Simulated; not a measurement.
# Be2ZnO3: what a guessed cell relaxes into, part 2 of 3

Aim: relax a trial structure of Be2ZnO3 and see where it ends.

DFT PBE, scalar-relativistic, plane waves, PAW.

**3. Coarse relaxation**

Input file input.yaml:

```yaml
crystal:
  lattice:
    - [2.98493685, 0.0, 0.0]
    - [-1.49246842, 2.58503114, 0.0]
    - [0.0, 0.0, 14.60225831]
  atoms:
    - { symbol: Be, position: [0.33333333, 0.66666667, 0.16666667] }
    - { symbol: Be, position: [0.33333333, 0.66666667, 0.83333333] }
    - { symbol: Be, position: [0.66666667, 0.33333333, 0.33333333] }
    - { symbol: Be, position: [0.66666667, 0.33333333, 0.66666667] }
    - { symbol: Zn, position: [0.33333333, 0.66666667, 0.5] }
    - { symbol: Zn, position: [0.66666667, 0.33333333, 0.0] }
    - { symbol: O, position: [0.33333333, 0.66666667, 0.29166667] }
    - { symbol: O, position: [0.33333333, 0.66666667, 0.625] }
    - { symbol: O, position: [0.33333333, 0.66666667, 0.95833333] }
    - { symbol: O, position: [0.66666667, 0.33333333, 0.125] }
    - { symbol: O, position: [0.66666667, 0.33333333, 0.45833333] }
    - { symbol: O, position: [0.66666667, 0.33333333, 0.79166667] }
basis:
  ecutwfc: 420
kpoints:
  mp_grid: { grid: [6, 6, 2] }
hamiltonian:
  xc: pbe
scf:
  occupations: { method: gaussian, width: 0.1 }
  lower_state_search: "off"
output:
  forces: true
  stress: true
  eigenvalues: true
relax:
  adjacent_minimum: "off"
  f_tol: 0.04
  max_steps: 70
  cell: { stress_tol: 0.4 }
```

Started as:

```bash
$ dft run input.yaml --threads 1 --pin off --max-ram 2560MiB --backend cpu --events-out ev --progress --plain --runs-dir out
```

Log:

```text
Warning: RAYON_NUM_THREADS=1 ignored (pool sized by the plan → 1); use --threads N
Engine: dft, aarch64-unknown-linux-gnu
Pseudopotentials: kind: paw
Pseudopotential: Be, paw, valence charge 2, recommended cutoff 420 eV (normal), Be.paw
Pseudopotential: Zn, paw, valence charge 12, recommended cutoff 420 eV (normal), Zn.paw
Pseudopotential: O, paw, valence charge 6, recommended cutoff 420 eV (normal), O.paw
Functional definition: PBE
  parameter kappa = 0.804
  parameter beta = 0.06672455060314922
  exchange = pbe_x(kappa = kappa, mu = beta*pi^2/3)
  correlation = pbe_c(beta = beta)
Crystal: 12 atoms, lattice volume = 112.673 Å³
Basis set: ecut = 420 eV, 2149 PW (Γ), exchange–correlation on 40×40×200 points (8 copies of the dense FFT grid, shifted against one another)
Bands: 46, of which v1, the nominal top of the filled ones, is band 34 counted from 1 (33 counted from 0)
Symmetry: 12 space group operations
Space group: P63mc (ITA 186), of the structure as read, at distance tolerance 4.8e-5 Å
k-points: 14 of 72
Non-local potential: Be, projectors of the file, l = 0: 2, l = 1: 2, l = 2: 1
Non-local potential: Zn, projectors of the file, l = 0: 2, l = 1: 2, l = 2: 3, l = 3: 1
Non-local potential: O, projectors of the file, l = 0: 2, l = 1: 2, l = 2: 1
PAW form: soft (Blöchl's): semilocal exchange-correlation on the pseudo side does not see the compensation charge
PAW one-centre angular grid: Be, 110 points (default); XC on 64 Gauss nodes
PAW one-centre angular grid: Zn, 590 points (default); XC on 64 Gauss nodes
PAW one-centre angular grid: O, 110 points (default); XC on 64 Gauss nodes
Initial density: superposition of atomic densities (neutral atoms: chi_scale 0, normalization atom), corrected by the library's trained network
Initial wavefunctions: pseudopotential atomic-orbital guess
Functional: x = pbe(κ = 0.804, μ = 0.2195149727645171), c = pbe(β = 0.06672455060314922)
SCF iter   1: F=—  HF=-10422.118632 eV  |F-HF|=—  |Δ(HF+E_count)|=         —  Δρ=2.21e-3  dr2=5.20e-3  ethr=1.77e-3  ⟨swp⟩=7.7  Hψ=3105  notcnv=0  defer=12
preconditioner: auto → Resta (q_TF=auto, 2.508 Å⁻¹)  ε∞=4.8  [insulator: Δε(μ)=2.446 eV  Ē_g=14.737 eV  σ=0.100 eV  W_gap=1.00  n_scr=28 (ndim 8)  ℏωp=28.8 eV  f_vac=0.002  D(μ)=0.00/eV (n_scr^D=0)  ε∞_Penn≈4.8]
SCF iter   2: F=—  HF=-10422.117783 eV  |F-HF|=—  |Δ(HF+E_count)|=   8.49e-4  Δρ=9.29e-4  dr2=1.17e-3  ethr=7.65e-6  ⟨swp⟩=2.1  Hψ=1209  notcnv=0  defer=17
SCF iter   3: F=—  HF=-10422.117983 eV  |F-HF|=—  |Δ(HF+E_count)|=   2.00e-4  Δρ=4.63e-4  dr2=2.11e-4  ethr=1.72e-6  ⟨swp⟩=2.0  Hψ=878  notcnv=0  defer=17
SCF iter   4: F=—  HF=-10422.117964 eV  |F-HF|=—  |Δ(HF+E_count)|=   1.94e-5  Δρ=1.50e-4  dr2=1.99e-5  ethr=3.10e-7  ⟨swp⟩=2.0  Hψ=949  notcnv=0  defer=17
SCF iter   5: F=—  HF=-10422.117579 eV  |F-HF|=—  |Δ(HF+E_count)|=   3.84e-4  Δρ=5.33e-5  dr2=3.16e-6  ethr=2.93e-8  ⟨swp⟩=2.0  Hψ=996  notcnv=0  defer=17
SCF iter   6: F=—  HF=-10422.117581 eV  |F-HF|=—  |Δ(HF+E_count)|=   1.88e-6  Δρ=2.05e-5  dr2=3.82e-7  ethr=4.64e-9  ⟨swp⟩=2.0  Hψ=949  notcnv=0  defer=17
SCF iter   7: F=-10422.117581 eV  HF=-10422.117581 eV  |F-HF|=8.11e-9  |Δ(HF+E_count)|=   2.32e-7  Δρ=3.10e-6  dr2=1.18e-8  ethr=1.47e-10  ⟨swp⟩=10.6  Hψ=3048  notcnv=0
SCF 1 converged in 7 iterations: F = -10422.117581 eV  dr2 = 1.18e-8
relax step   1: F+E_penalty+E_count = -10422.11758127 eV  Δ(F+E_penalty+E_count) = +0.000e0 eV  max|allowed force component| = 4.279e0 eV/Å  Δτ_max = 0.0000 Å  P = -2.672 GPa  Ω = 112.673 Å³  (7 SCF iters, dr2 threshold 1.00e-7 eV, accepted)
Crystal: 12 atoms, lattice volume = 107.555 Å³
Basis set: ecut = 420 eV, 2027 PW (Γ), exchange–correlation on 40×40×200 points (8 copies of the dense FFT grid, shifted against one another)
Initial density: handed on by an earlier stage of this run
Initial wavefunctions: those handed on with the density
iter 1 solved again at ethr=1.72e-4 eV; its pass at ethr=3.10e-3 eV (dr2=1.17e-1 eV) is discarded
SCF iter   1: F=—  HF=-10423.902625 eV  |F-HF|=—  |Δ(HF+E_count)|=         —  Δρ=1.30e-2  dr2=1.17e-1  ethr=1.72e-4  ⟨swp⟩=2.7  Hψ=3833  notcnv=0
preconditioner: auto → Resta (q_TF=auto, 2.528 Å⁻¹)  ε∞=4.8  [insulator: Δε(μ)=2.777 eV  Ē_g=15.162 eV  σ=0.100 eV  W_gap=1.00  n_scr=28 (ndim 8)  ℏωp=29.5 eV  f_vac=0.000  D(μ)=0.00/eV (n_scr^D=0)  ε∞_Penn≈4.8]
SCF iter   2: F=—  HF=-10423.884595 eV  |F-HF|=—  |Δ(HF+E_count)|=   1.80e-2  Δρ=6.74e-3  dr2=3.56e-2  ethr=1.72e-4  ⟨swp⟩=1.0  Hψ=644  notcnv=0
SCF iter   3: F=—  HF=-10423.882077 eV  |F-HF|=—  |Δ(HF+E_count)|=   2.52e-3  Δρ=1.45e-3  dr2=2.56e-3  ethr=5.24e-5  ⟨swp⟩=2.0  Hψ=1035  notcnv=0
SCF iter   4: F=—  HF=-10423.881637 eV  |F-HF|=—  |Δ(HF+E_count)|=   4.40e-4  Δρ=9.87e-4  dr2=9.61e-4  ethr=3.76e-6  ⟨swp⟩=2.1  Hψ=1078  notcnv=0
SCF iter   5: F=—  HF=-10423.881864 eV  |F-HF|=—  |Δ(HF+E_count)|=   2.27e-4  Δρ=2.71e-4  dr2=1.59e-4  ethr=1.41e-6  ⟨swp⟩=2.0  Hψ=1035  notcnv=0
SCF iter   6: F=—  HF=-10423.881873 eV  |F-HF|=—  |Δ(HF+E_count)|=   9.86e-6  Δρ=6.29e-5  dr2=1.28e-5  ethr=2.35e-7  ⟨swp⟩=2.4  Hψ=1079  notcnv=0
SCF iter   7: F=-10423.881872 eV  HF=-10423.881873 eV  |F-HF|=8.00e-7  |Δ(HF+E_count)|=   1.50e-7  Δρ=2.18e-5  dr2=9.42e-7  ethr=1.76e-9  ⟨swp⟩=10.3  Hψ=3602  notcnv=0
SCF 2 converged in 7 iterations: F = -10423.881872 eV  dr2 = 9.42e-7
relax step   2: F+E_penalty+E_count = -10423.88187246 eV  Δ(F+E_penalty+E_count) = -1.764e0 eV  max|allowed force component| = 2.401e0 eV/Å  Δτ_max = 0.1504 Å  P = -1.253 GPa  Ω = 107.555 Å³  energy of the carried Pulay correction = +2.276e-2 eV  (7 SCF iters, dr2 threshold 1.20e-6 eV, accepted)
Crystal: 12 atoms, lattice volume = 103.164 Å³
Basis set: ecut = 420 eV, 2015 PW (Γ), exchange–correlation on 40×40×200 points (8 copies of the dense FFT grid, shifted against one another)
iter 1 solved again at ethr=1.86e-4 eV; its pass at ethr=3.10e-3 eV (dr2=1.27e-1 eV) is discarded
SCF iter   1: F=—  HF=-10424.684319 eV  |F-HF|=—  |Δ(HF+E_count)|=         —  Δρ=1.38e-2  dr2=1.26e-1  ethr=1.86e-4  ⟨swp⟩=2.0  Hψ=3338  notcnv=0
preconditioner: auto → Resta (q_TF=auto, 2.545 Å⁻¹)  ε∞=4.8  [insulator: Δε(μ)=2.627 eV  Ē_g=15.495 eV  σ=0.100 eV  W_gap=1.00  n_scr=28 (ndim 8)  ℏωp=30.1 eV  f_vac=0.000  D(μ)=0.00/eV (n_scr^D=0)  ε∞_Penn≈4.8]
SCF iter   2: F=—  HF=-10424.660258 eV  |F-HF|=—  |Δ(HF+E_count)|=   2.41e-2  Δρ=6.88e-3  dr2=3.45e-2  ethr=1.85e-4  ⟨swp⟩=2.5  Hψ=926  notcnv=0
SCF iter   3: F=—  HF=-10424.656349 eV  |F-HF|=—  |Δ(HF+E_count)|=   3.91e-3  Δρ=1.35e-3  dr2=1.86e-3  ethr=5.07e-5  ⟨swp⟩=2.9  Hψ=1158  notcnv=0
SCF iter   4: F=—  HF=-10424.656634 eV  |F-HF|=—  |Δ(HF+E_count)|=   2.85e-4  Δρ=6.25e-4  dr2=3.52e-4  ethr=2.74e-6  ⟨swp⟩=2.0  Hψ=1036  notcnv=0
SCF iter   5: F=—  HF=-10424.656407 eV  |F-HF|=—  |Δ(HF+E_count)|=   2.26e-4  Δρ=2.90e-4  dr2=1.04e-4  ethr=5.17e-7  ⟨swp⟩=2.0  Hψ=1036  notcnv=0
SCF iter   6: F=—  HF=-10424.656399 eV  |F-HF|=—  |Δ(HF+E_count)|=   7.98e-6  Δρ=6.73e-5  dr2=1.31e-5  ethr=1.54e-7  ⟨swp⟩=2.0  Hψ=1029  notcnv=0
SCF iter   7: F=-10424.656399 eV  HF=-10424.656400 eV  |F-HF|=3.21e-7  |Δ(HF+E_count)|=   4.86e-8  Δρ=1.65e-5  dr2=5.54e-7  ethr=1.76e-9  ⟨swp⟩=6.8  Hψ=3363  notcnv=0
SCF 3 converged in 7 iterations: F = -10424.656399 eV  dr2 = 5.54e-7
relax step   3: F+E_penalty+E_count = -10424.65639922 eV  Δ(F+E_penalty+E_count) = -7.745e-1 eV  max|allowed force component| = 4.965e-1 eV/Å  Δτ_max = 0.1437 Å  P = +2.638 GPa  Ω = 103.164 Å³  energy of the carried Pulay correction = +4.314e-2 eV  (7 SCF iters, dr2 threshold 1.20e-6 eV, accepted)
[... 11 lines left out ...]
relax step   4: F+E_penalty+E_count = -10424.76336824 eV  Δ(F+E_penalty+E_count) = -1.070e-1 eV  max|allowed force component| = 2.503e-1 eV/Å  Δτ_max = 0.0408 Å  P = -0.126 GPa  Ω = 103.976 Å³  energy of the carried Pulay correction = +3.931e-2 eV  (6 SCF iters, dr2 threshold 1.20e-6 eV, accepted)
[... 11 lines left out ...]
relax step   5: F+E_penalty+E_count = -10424.76875357 eV  Δ(F+E_penalty+E_count) = -5.385e-3 eV  max|allowed force component| = 1.497e-1 eV/Å  Δτ_max = 0.0153 Å  P = +0.070 GPa  Ω = 103.829 Å³  energy of the carried Pulay correction = +4.000e-2 eV  (6 SCF iters, dr2 threshold 1.20e-6 eV, accepted)
[... 12 lines left out ...]
relax step   6: F+E_penalty+E_count = -10424.77042301 eV  Δ(F+E_penalty+E_count) = -1.669e-3 eV  max|allowed force component| = 2.328e-2 eV/Å  Δτ_max = 0.0064 Å  P = -0.039 GPa  Ω = 103.873 Å³  energy of the carried Pulay correction = +3.979e-2 eV  (6 SCF iters, dr2 threshold 1.20e-6 eV, accepted)
[... 11 lines left out ...]
relax step   7: F+E_penalty+E_count = -10424.74452409 eV  Δ(F+E_penalty+E_count) = +2.590e-2 eV  max|allowed force component| = 2.490e-2 eV/Å  Δτ_max = 0.0000 Å  P = -0.484 GPa  Ω = 103.873 Å³  stress off target by 5.26e-1 GPa  SCF on the basis re-selected at this cell (its energy is not comparable with the rows above)  (6 SCF iters)
[... 13 lines left out ...]
relax step   8: F+E_penalty+E_count = -10424.74665091 eV  Δ(F+E_penalty+E_count) = -2.127e-3 eV  max|allowed force component| = 1.357e-2 eV/Å  Δτ_max = 0.0013 Å  P = +0.097 GPa  Ω = 103.522 Å³  energy of the carried Pulay correction = +1.681e-3 eV  (6 SCF iters, dr2 threshold 6.92e-7 eV, accepted)
iter 1 solved again at ethr=1.50e-7 eV; its pass at ethr=3.10e-3 eV (dr2=1.02e-4 eV) is discarded
SCF iter   1: F=—  HF=-10424.745251 eV  |F-HF|=—  |Δ(HF+E_count)|=         —  Δρ=3.26e-5  dr2=1.70e-7  ethr=1.50e-7  ⟨swp⟩=3.3  Hψ=4831  notcnv=0
preconditioner: auto → none  [insulator: Δε(μ)=2.455 eV  Ē_g=15.501 eV  σ=0.100 eV  W_gap=1.00  n_scr=16 (ndim 8)  ℏωp=30.1 eV  f_vac=0.000  D(μ)=0.00/eV (n_scr^D=0)  ε∞_Penn≈4.8]
SCF iter   2: F=—  HF=-10424.744962 eV  |F-HF|=—  |Δ(HF+E_count)|=   2.89e-4  Δρ=1.58e-5  dr2=4.75e-8  ethr=2.50e-10  ⟨swp⟩=2.0  Hψ=1128  notcnv=0
iter 3 did not close the SCF: its close was put off for the readings that it lacked (scf_convergence_deferred on its scf_iter line)
SCF iter   3: F=-10424.744963 eV  HF=-10424.744963 eV  |F-HF|=8.57e-10  |Δ(HF+E_count)|=   8.28e-8  Δρ=3.30e-6  dr2=4.58e-9  ethr=6.99e-11  ⟨swp⟩=2.0  Hψ=1042  notcnv=0
iter 4 did not close the SCF: its close was put off for the readings that it lacked (scf_convergence_deferred on its scf_iter line)
SCF iter   4: F=-10424.744963 eV  HF=-10424.744963 eV  |F-HF|=4.60e-10  |Δ(HF+E_count)|=   2.71e-9  Δρ=1.11e-6  dr2=4.83e-10  ethr=6.73e-12  ⟨swp⟩=2.0  Hψ=1030  notcnv=0
iter 5 did not close the SCF: its close was put off for the readings that it lacked (scf_convergence_deferred on its scf_iter line)
SCF iter   5: F=-10424.744963 eV  HF=-10424.744963 eV  |F-HF|=1.09e-11  |Δ(HF+E_count)|=  4.55e-11  Δρ=4.05e-7  dr2=5.21e-11  ethr=1.00e-12  ⟨swp⟩=2.0  Hψ=1030  notcnv=0
SCF iter   6: F=-10424.744963 eV  HF=-10424.744963 eV  |F-HF|=1.82e-12  |Δ(HF+E_count)|=  3.82e-11  Δρ=1.50e-7  dr2=9.51e-12  ethr=1.00e-12  ⟨swp⟩=4.1  Hψ=1966  notcnv=0
SCF 9 converged in 6 iterations: F = -10424.744963 eV  dr2 = 9.51e-12
relax step   9: F+E_penalty+E_count = -10424.74496255 eV  Δ(F+E_penalty+E_count) = +1.688e-3 eV  max|allowed force component| = 1.374e-2 eV/Å  Δτ_max = 0.0000 Å  P = +0.079 GPa  Ω = 103.522 Å³  stress off target by 9.34e-2 GPa  SCF on the basis re-selected at this cell (its energy is not comparable with the rows above)  (6 SCF iters)
basis re-selected at this cell: Δ(F+E_penalty+E_count) = +1.688e-3 eV, ΔP = -0.018 GPa vs the last step (what re-selecting the basis moved, of the pressure what is left beyond the Pulay correction that the steps carried, after the strain that the cell walked since its last selection, with what the two solves' SCF thresholds leave and, on support functions, any second-order correction that the steps lacked; it is no measure of the basis error at this ecutwfc). This SCF's stress stands 9.34e-2 GPa from its target on what of the cell is left free (relax.cell.stress_tol is 4.00e-1 GPa) and its largest allowed force component is 1.37e-2 eV/Å (relax.f_tol is 4.00e-2 eV/Å): within both
SCF converged after 6 iterations
Free energy (F): -10424.744963 eV
Harris-Foulkes:  -10424.744963 eV  (|F-HF|=1.82e-12)
Internal energy: -10424.744963 eV  (E = F + TS)
E sigma→0 (E₀):  -10424.744963 eV
Fermi energy:    8.457275 eV
--- Per-component energies (eV) ---
  E_band       = 53.014820
  E_kinetic    = 1402.597982
  E_local      = -6140.966497  (includes V_loc(G=0)·N_el)
  E_nonlocal   = 1542.367500
  E_hartree    = 2513.185857
  E_xc         = -796.601352
  E_vxc        = -753.127254  (∫ρ·V_xc dr)
  E_paw        = -4849.661859  (= ΣΔE_a)
  E_vpaw       = -1024.242847  (= ΣTr[D̂ρ^β])
  E_aug_tail   = 0.014169  (compensation charges beyond the density's cutoff)
  E_ewald      = -4095.680763
  E_smearing   = -0.000000  (= −TS)
  E_closure    = 0.000000  (closes the sum)
  Σ components = -10424.744963   (vs F -10424.744963, Δ=0.00e0)
--- Forces (eV/Å), atoms counted from 1 ---
  atom   1  Be     0.00000000     0.00000000    -0.00366436
  atom   2  Be     0.00000000     0.00000000    -0.00653809
  atom   3  Be    -0.00000000    -0.00000000    -0.00653809
  atom   4  Be    -0.00000000    -0.00000000    -0.00366436
  atom   5  Zn    -0.00000000    -0.00000000    -0.00419376
  atom   6  Zn     0.00000000     0.00000000    -0.00419376
  atom   7  O     -0.00000000    -0.00000000     0.00121066
  atom   8  O     -0.00000000    -0.00000000    -0.00059650
  atom   9  O     -0.00000000    -0.00000000     0.01372900
  atom  10  O      0.00000000     0.00000000    -0.00059650
  atom  11  O      0.00000000     0.00000000     0.01372900
  atom  12  O      0.00000000     0.00000000     0.00121066
  max |Σ_I F_I| component: 1.06e-4 eV/Å
--- Stress (GPa, compression-positive) ---
        0.071664      -0.000000       0.000000
       -0.000000       0.071664       0.000000
        0.000000       0.000000       0.093393
  P = ⅓ Tr σ = 0.0789 GPa (0.789 kbar)
--- Band table (eV; the first three rows and the last of 14) ---
  k-point 0: bands = ["-11.8646", "-11.7185", "-11.4281", "-11.1186", "-10.6221", "-10.4458", "0.0233", "0.2352", "1.3207", "1.3681", "1.4140", "1.4140", "1.4145", "1.4145", "2.3452", "2.3452", "2.3466", "2.3466", "3.0533", "4.0927", "4.9781", "4.9879", "4.9879", "5.0413", "5.0413", "5.6270", "5.6270", "5.7000", "5.7000", "6.0810", "7.2057", "7.2057", "7.2280", "7.2280", "9.6832", "10.2773", "13.3631", "14.3709", "14.6282", "15.4950", "17.5172", "17.6487", "19.2523", "19.2523", "19.2602", "19.2602"]
  k-point 1: bands = ["-11.8080", "-11.8080", "-11.2700", "-11.2700", "-10.5208", "-10.5208", "0.1243", "0.1243", "1.3395", "1.3395", "1.4142", "1.4142", "1.4142", "1.4142", "2.3460", "2.3460", "2.3460", "2.3460", "3.4693", "3.4693", "5.0132", "5.0132", "5.0132", "5.0132", "5.6319", "5.6319", "5.6648", "5.6648", "5.6648", "5.6648", "7.2170", "7.2170", "7.2170", "7.2170", "9.9810", "9.9810", "13.7358", "13.7358", "15.2002", "15.2002", "17.5875", "17.5875", "19.2562", "19.2562", "19.2562", "19.2562"]
  k-point 2: bands = ["-11.6167", "-11.4910", "-11.2000", "-10.9354", "-10.4717", "-10.3242", "0.4070", "0.5005", "1.1037", "1.2284", "1.4237", "1.5174", "1.5189", "1.6094", "2.1849", "2.3130", "2.3291", "2.3312", "3.1333", "3.7679", "3.9736", "4.1852", "4.5007", "4.6215", "4.6970", "4.7912", "5.3507", "5.3738", "5.4841", "5.6325", "6.4346", "6.5372", "7.0174", "7.0583", "10.5782", "10.7217", "14.3731", "14.9499", "15.4911", "16.2410", "17.6296", "18.1720", "18.4082", "18.7036", "19.5237", "19.5809"]
  k-point 13: bands = ["-10.4690", "-10.4690", "-10.1517", "-10.1517", "-10.1028", "-10.1028", "0.8372", "0.8372", "1.3001", "1.3001", "1.5371", "1.5371", "1.5624", "1.5624", "1.8648", "1.8648", "2.1892", "2.1892", "2.6261", "2.6261", "2.9249", "2.9249", "3.0254", "3.0254", "3.1980", "3.1980", "4.4720", "4.4720", "4.7052", "4.7052", "5.0044", "5.0044", "5.2466", "5.2466", "13.9338", "13.9338", "15.3042", "15.3042", "15.8154", "15.8154", "16.5978", "16.5978", "17.8604", "17.8604", "19.0253", "19.0253"]
--- Relaxed structure (7 steps of the walk, 7 accepted, 2 SCFs on fresh bases) ---
  F+E_penalty+E_count = -10424.74496255 eV   max|allowed force component| = 1.374e-2 eV/Å   (the final SCF, on the basis selected at the relaxed cell)
  cell:  # Å, volume = 103.5224 Å³
    - [2.872632951450361, -2.778141606590298e-9, -1.706013707112196e-33]
    - [-1.4363164733192395, 2.487773113093353, 1.0162136717709083e-33]
    - [-2.232013310723005e-33, 7.278304274096755e-34, 14.48582740094029]
  atoms:
    - { symbol: Be, position: [0.33333333333333337, 0.6666666666666666, 0.17746835165757852] }
    - { symbol: Be, position: [0.33333333333333337, 0.6666666666666666, 0.8264881335699753] }
    - { symbol: Be, position: [0.6666666666666665, 0.33333333333333337, 0.3264881335699753] }
    - { symbol: Be, position: [0.6666666666666665, 0.33333333333333337, 0.6774683516575786] }
    - { symbol: Zn, position: [0.33333333333333337, 0.6666666666666666, 0.5042165491585213] }
    - { symbol: Zn, position: [0.6666666666666665, 0.33333333333333337, 0.004216549158521394] }
    - { symbol: O, position: [0.33333333333333337, 0.6666666666666666, 0.2890922575577702] }
    - { symbol: O, position: [0.33333333333333337, 0.6666666666666666, 0.6404022112611434] }
    - { symbol: O, position: [0.33333333333333337, 0.6666666666666666, 0.9373324967950111] }
    - { symbol: O, position: [0.6666666666666665, 0.33333333333333337, 0.1404022112611434] }
    - { symbol: O, position: [0.6666666666666665, 0.33333333333333337, 0.4373324967950111] }
    - { symbol: O, position: [0.6666666666666665, 0.33333333333333337, 0.7890922575577701] }
```

Wall time 63 s (1 thread of Arm Neoverse V2, shared host); peak memory 0.36 GiB.

Relaxation path:

```csv
step,E - E(step 1) (eV/cell),largest force component (eV/Å),pressure (GPa),volume (Å³)
1,0.0000,4.2791,-2.67,112.67
2,-1.7643,2.4007,-1.25,107.56
3,-2.5388,0.4965,2.64,103.16
4,-2.6458,0.2503,-0.13,103.98
5,-2.6512,0.1497,0.07,103.83
6,-2.6528,0.0233,-0.04,103.87
7,-2.6269,0.0249,-0.48,103.87
8,-2.6291,0.0136,0.10,103.52
9,-2.6274,0.0137,0.08,103.52
```

Step 1 is the start. Steps 7, 9 each repeat the geometry before them on a plane-wave basis chosen anew, so the energy can jump there without any move.

|  | before | after | change |
| --- | --- | --- | --- |
| a (Å) | 2.985 | 2.873 | -3.8 % |
| b (Å) | 2.985 | 2.873 | -3.8 % |
| c (Å) | 14.602 | 14.486 | -0.8 % |
| volume (Å³/atom) | 9.39 | 8.63 | -8.1 % |
| shortest distance (Å) | 1.825 | 1.606 | -12.0 % |
| space group (0.01 Å) | P6_3mc | P6_3mc | same |

The run keeps the 12 symmetry operations of the start, so it could not have lowered the symmetry.

(Continued in part 3 of 3.)
